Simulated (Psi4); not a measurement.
# HF/STO-3G run of ZrCl4 (zirconium tetrachloride)

Aim: the vertical singlet–triplet gap of ZrCl4 (zirconium tetrachloride) at HF/STO-3G, from 2 runs. 

The calculation is run with Psi4 1.11.

12 further runs of the same task are left out: 11 that didn't finish, 1 set aside as unsound or not needed.

### 1 The molecule

ZrCl4: 5 atoms, total charge 0, spin state singlet. As SMILES, `Cl[Zr](Cl)(Cl)Cl`. The shape is that of a PBE0-D4/def2-TZVP optimisation.

Bond lengths: Cl1–Zr2 2.316 Å, Zr2–Cl3 2.316 Å, Zr2–Cl4 2.316 Å, Zr2–Cl5 2.316 Å. Angles: Cl1–Zr2–Cl3 109.5°, Cl1–Zr2–Cl4 109.5°, Cl1–Zr2–Cl5 109.5°, Cl3–Zr2–Cl4 109.5°, Cl3–Zr2–Cl5 109.5°, Cl4–Zr2–Cl5 109.5°.

### 2 A single-point energy at HF/STO-3G

Contents of input.in:

```
memory 2200 MB

molecule {
  0 1
  Cl
  Zr 1 r2
  Cl 2 r3 1 a3
  Cl 2 r4 1 a4 3 d4
  Cl 2 r5 4 a5 1 d5

  r2 = 2.315985
  r3 = 2.316005
  a3 = 109.47151
  r4 = 2.315974
  a4 = 109.46869
  d4 = 119.99964
  r5 = 2.315995
  a5 = 109.47064
  d5 = -119.9973
  symmetry c1
}

set {
  basis         STO-3G
  puream        true
  e_convergence 1e-09
  d_convergence 1e-08
  scf_type      pk
}

energy_value, wavefunction = energy('scf', return_wfn=True)
oeprop(wavefunction, 'LOWDIN_CHARGES', 'DIPOLE', 'QUADRUPOLE', title='SCF')
```

On the command line:

```sh
psi4 -n 1 input.in input.out
```

input.out:

```text
[...]
  Running in c1 symmetry.
[...]
  Nuclear repulsion =  864.110407714016219
[...]
  Multiplicity = 1
[...]
  Nalpha       = 54
  Nbeta        = 54
[...]
    Number of basis functions: 63
[...]
   @RHF iter   1: -5321.70707719776601   -2.03848e+00   7.13431e-03 DIIS/ADIIS
[...]
   @RHF iter   8: -5321.89908824471058    8.18545e-12   2.63897e-09 DIIS
[...]
    Orbital Energies [Eh]
    ---------------------
    Doubly Occupied:
       1A   -643.716965     2A   -103.707184     3A   -103.707180
       4A   -103.707178     5A   -103.707173     6A    -89.304015
       7A    -82.931542     8A    -82.931542     9A    -82.931542
      10A    -15.541551    11A    -12.922855    12A    -12.922855
      13A    -12.922855    14A    -10.391607    15A    -10.391604
      16A    -10.391601    17A    -10.391444    18A     -7.833827
      19A     -7.833823    20A     -7.833821    21A     -7.833617
      22A     -7.831270    23A     -7.831270    24A     -7.831129
      25A     -7.831128    26A     -7.831126    27A     -7.830917
      28A     -7.830915    29A     -7.830914    30A     -6.989136
      31A     -6.989136    32A     -6.989135    33A     -6.988302
      34A     -6.988302    35A     -2.518938    36A     -1.664402
[...]
  @RHF Final Energy: -5321.89908824471058
   => Energetics <=
    Nuclear Repulsion Energy =            864.1104077140162190
    One-Electron Energy =               -9095.0559201919659245
    Two-Electron Energy =                2909.0464242332382128
    Total Energy =                      -5321.8990882447105832
[...]
 Multipole Moments:
 ------------------------------------------------------------------------------------
     Multipole            Electronic (a.u.)      Nuclear  (a.u.)        Total (a.u.)
 ------------------------------------------------------------------------------------
 L = 1.  Multiply by 2.5417464519 to convert [e a0] to [Debye]
 Dipole X            :         -0.0001099            0.0000737           -0.0000362
 Dipole Y            :         -0.0001538            0.0000999           -0.0000539
 Dipole Z            :          0.0001891           -0.0001107            0.0000784
 Magnitude           :                                                    0.0001018
 L = 2.  Multiply by 1.3450342976 to convert [e a0^2] to [Debye ang]
 Quadrupole XX       :       -492.1510416          434.1637672          -57.9872745
 Quadrupole XY       :          0.0081356           -0.0078950            0.0002406
[...]
```

Wall time 3.3 s (1 thread of Intel Xeon Platinum 8259CL at 2.50GHz (Skylake/Cascade Lake), shared host); peak memory 0.21 GiB.

### 3 The triplet at the same level

Contents of cl4zr.dat:

```
memory 2200 mb

molecule molecule1 {
  0 3
  Cl    -0.109970    -0.230800     2.301810
  Zr     0.000020     0.000000    -0.000020
  Cl     1.545400    -1.499220    -0.853260
  Cl    -2.081750    -0.430080    -0.919260
  Cl     0.646280     2.160110    -0.529270
  units angstrom
  symmetry c1
}

set {
  basis         STO-3G
  reference     uhf
  puream        true
  e_convergence 1e-09
  d_convergence 1e-08
  scf_type      pk
  maxiter       100
}

E = energy("scf")
```

On the command line:

```sh
psi4 -i cl4zr.dat -o cl4zr.out -n 1
```

cl4zr.out:

```text
[...]
  Running in c1 symmetry.
[...]
  Nuclear repulsion =  864.110362815348481
[...]
  Multiplicity = 3
[...]
  Nalpha       = 55
  Nbeta        = 53
[...]
    Number of basis functions: 63
[...]
   @UHF iter   1: -5321.48929103813680   -1.82069e+00   4.69157e-03 ADIIS/DIIS
[...]
   @UHF iter  45: -5321.59229393972237   -2.27374e-11   9.68646e-09 DIIS
[...]
   @S^2 Observed:                2.002838490E+00
[...]
    Orbital Energies [Eh]
    ---------------------
    Alpha Occupied:
       1A   -643.645485     2A   -103.807098     3A   -103.807082
       4A   -103.648198     5A   -103.648194     6A    -89.228929
       7A    -82.857204     8A    -82.856867     9A    -82.856663
      10A    -15.461550    11A    -12.845037    12A    -12.842844
      13A    -12.841102    14A    -10.484003    15A    -10.483924
      16A    -10.335506    17A    -10.335427    18A     -7.935454
      19A     -7.935232    20A     -7.922935    21A     -7.922840
      22A     -7.920716    23A     -7.920693    24A     -7.777468
      25A     -7.777363    26A     -7.775373    27A     -7.775259
      28A     -7.775241    29A     -7.775142    30A     -6.912088
      31A     -6.910581    32A     -6.910508    33A     -6.910048
      34A     -6.908600    35A     -2.442180    36A     -1.601324
[...]
  @UHF Final Energy: -5321.59229393972237
   => Energetics <=
    Nuclear Repulsion Energy =            864.1103628153484806
    One-Electron Energy =               -9097.0352130065293750
    Two-Electron Energy =                2911.3325562514573903
    Total Energy =                      -5321.5922939397232767
  UHF NO Occupations:
  HONO-2 :   53  A 1.9991884
  HONO-1 :   54  A 1.0000000
[...]
 Multipole Moments:
 ------------------------------------------------------------------------------------
     Multipole            Electronic (a.u.)      Nuclear  (a.u.)        Total (a.u.)
 ------------------------------------------------------------------------------------
 L = 1.  Multiply by 2.5417464519 to convert [e a0] to [Debye]
 Dipole X            :         -1.1345620           -0.0001279           -1.1346900
 Dipole Y            :         -0.3421712            0.0000107           -0.3421606
 Dipole Z            :          0.7155434            0.0001066            0.7156500
 Magnitude           :                                                    1.3844674
[...]
```

It took 3.9 s on 1 thread of Intel Xeon Platinum 8259CL at 2.50GHz (Skylake/Cascade Lake), shared host; peak memory 0.21 GiB.

### 4 Outcome

Level: HF/STO-3G.

| quantity | value |
| --- | --- |
| singlet: total energy | -5321.89909 Eh |
| singlet: dipole moment | 0.00 D |
| singlet: HOMO energy | -11.32 eV |
| singlet: LUMO energy | 4.32 eV |
| singlet: HOMO–LUMO gap | 15.64 eV |
| triplet: total energy | -5321.59229 Eh |
| triplet: dipole moment | 3.52 D |
| triplet: HOMO energy (highest over α and β) | -3.07 eV |
| triplet: ⟨S²⟩ | 2.003 |
| vertical energy of the triplet above the singlet | 8.348 eV |

At this shape the triplet lies 8.35 eV (193 kcal/mol) above the singlet. In a minimal basis such a difference can be off by several eV, whatever the method. Relativity is left out (singlet) although the molecule holds a heavy atom. Relativity is left out (triplet) although the molecule holds a heavy atom.
